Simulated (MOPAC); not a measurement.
## MgHgO₂: one setting at a time in MOPAC

Simulated with MOPAC 23.2.5. This is a test of settings. The cell was built from a prototype and was relaxed with r2SCAN in plane waves (unnamed code). It may be hypothetical. All runs are without spin polarisation.

Space group R3m (No. 160), trigonal; a = 3.364 Å, c = 17.572 Å in the conventional setting, 14.35 Å³ an atom. Around Mg lie 4 O at 1.93–2.02 Å; around Hg lie 4 O at 2.21–2.26 Å; around O lie 3 Mg at 2.02 Å and 1 Hg at 2.21 Å; around O lie 1 Mg at 1.93 Å and 3 Hg at 2.26 Å.

The base run uses PM7 on a cluster of 108 atoms.

```
PM7 1SCF GRADIENTS AUX(PRECISION=6) THREADS=1
crystal as a cluster of 3x3x1 conventional cells

Mg 3.363831 1 1.942109 1 -5.841983 1
Hg 1.681916 1 0.971054 1 -3.070743 1
O 1.681916 1 0.971054 1 -5.278639 1
O 1.681916 1 0.971054 1 -13.630472 1
Mg 1.681916 1 4.855272 1 -5.841983 1
Hg 0.000000 1 3.884217 1 -3.070743 1
O 0.000000 1 3.884217 1 -5.278639 1
O 0.000000 1 3.884217 1 -13.630472 1
Mg 1.681916 1 2.913163 1 -17.556442 1
Hg 0.000000 1 1.942109 1 -14.785201 1
O 0.000000 1 1.942109 1 -16.993098 1
O 0.000000 1 1.942109 1 -7.773243 1
Mg 1.681916 1 0.971054 1 -11.699212 1
Hg 0.000000 1 0.000000 1 -8.927972 1
O -0.000000 1 0.000000 1 -11.135869 1
O 0.000000 1 0.000000 1 -1.916014 1
Mg 0.000000 1 7.768435 1 -5.841983 1
Hg -1.681916 1 6.797381 1 -3.070743 1
O -1.681916 1 6.797381 1 -5.278639 1
O -1.681916 1 6.797381 1 -13.630472 1
Mg 0.000000 1 5.826326 1 -17.556442 1
Hg -1.681916 1 4.855272 1 -14.785201 1
[... 72 lines left out ...]
O 5.045747 1 4.855272 1 -16.993098 1
O 5.045747 1 4.855272 1 -7.773243 1
Mg 6.727662 1 3.884217 1 -11.699212 1
Hg 5.045747 1 2.913163 1 -8.927972 1
O 5.045747 1 2.913163 1 -11.135869 1
O 5.045747 1 2.913163 1 -1.916014 1
Mg 0.000000 1 0.000000 1 -17.556442 1
Hg 3.363831 1 7.768435 1 -14.785201 1
O 3.363831 1 7.768435 1 -16.993098 1
O 3.363831 1 7.768435 1 -7.773243 1
Mg 5.045747 1 6.797381 1 -11.699212 1
Hg 3.363831 1 5.826326 1 -8.927972 1
O 3.363831 1 5.826326 1 -11.135869 1
O 3.363831 1 5.826326 1 -1.916014 1
Tv -5.045747 1 8.739489 1 0.000000 1
Tv 10.091493 1 0.000000 1 0.000000 1
Tv 0.000000 1 0.000000 1 -17.571687 1
```

Command: `mopac run.mop`. It took 17 s on 1 thread of Arm Neoverse N1 (shared host), peak memory 0.042 GiB.

It converged with a gap of 2.91 eV. MOPAC's gap is a Hartree-Fock orbital gap, usually far wider than a measured one, and its energy is the heat of formation.

Each further run moved one setting: method (Hamiltonian); SCFCRT (SCF criterion); cluster (size of the cluster in conventional cells). Changes are from the base run, which isn't itself converged in every setting; energies of another Hamiltonian, functional, basis or charge aren't compared.

```json
{"setting": "method = RM1", "how it ended": "refused", "gap change (eV)": "–", "energy change (meV/atom)": "–", "time (s)": "0.06"}
{"setting": "method = PM6-ORG", "how it ended": "refused", "gap change (eV)": "–", "energy change (meV/atom)": "–", "time (s)": "0.06"}
{"setting": "method = PM6-D3H4", "how it ended": "converged", "gap change (eV)": "0.87", "energy change (meV/atom)": "–", "time (s)": "17"}
{"setting": "method = AM1", "how it ended": "converged", "gap change (eV)": "6.48", "energy change (meV/atom)": "–", "time (s)": "7.7"}
{"setting": "SCFCRT = 1e-2 (poor on purpose)", "how it ended": "converged", "gap change (eV)": "-0.01", "energy change (meV/atom)": "0.2", "time (s)": "15"}
{"setting": "cluster = 1x1x1 (poor on purpose)", "how it ended": "refused", "gap change (eV)": "–", "energy change (meV/atom)": "–", "time (s)": "0.06"}
```

With method = RM1 nothing was computed: the Hamiltonian has no parameters for an element here. With method = PM6-ORG nothing was computed: the Hamiltonian has no parameters for an element here. SCFCRT = 1e-2 changes nothing that matters here. With cluster = 1x1x1 nothing was computed: the program stopped at its input check.

The end of the log, shortened, for method = RM1:

```
  O: (RM1): G.B. ROCHA, R.O. FREIRE, A.M.SIMAS, J.J.P. STEWART, J. COMP. CHEM. 27, 1101 (2006)
 DATA ARE NOT AVAILABLE FOR ELEMENT NO. 12
 DATA ARE NOT AVAILABLE FOR ELEMENT NO. 80
          SOME ELEMENTS HAVE BEEN SPECIFIED FOR WHICH
          NO PARAMETERS ARE AVAILABLE.  CALCULATION STOPPED.
          Parameters for some elements are missing
           Empirical Formula: O54 Mg27 Hg27  =   108 atoms
 *     Error and normal termination messages reported in this calculation     *
 * Parameters for some elements are missing                                   *
 * JOB ENDED NORMALLY                                                         *
 TOTAL JOB TIME:             0.01 SECONDS
 == MOPAC DONE ==
```

Spin-orbit coupling is left out; in compounds of Pb, Bi, Tl or Hg it can lower a gap by up to about 1 eV, split its edges or invert the bands.
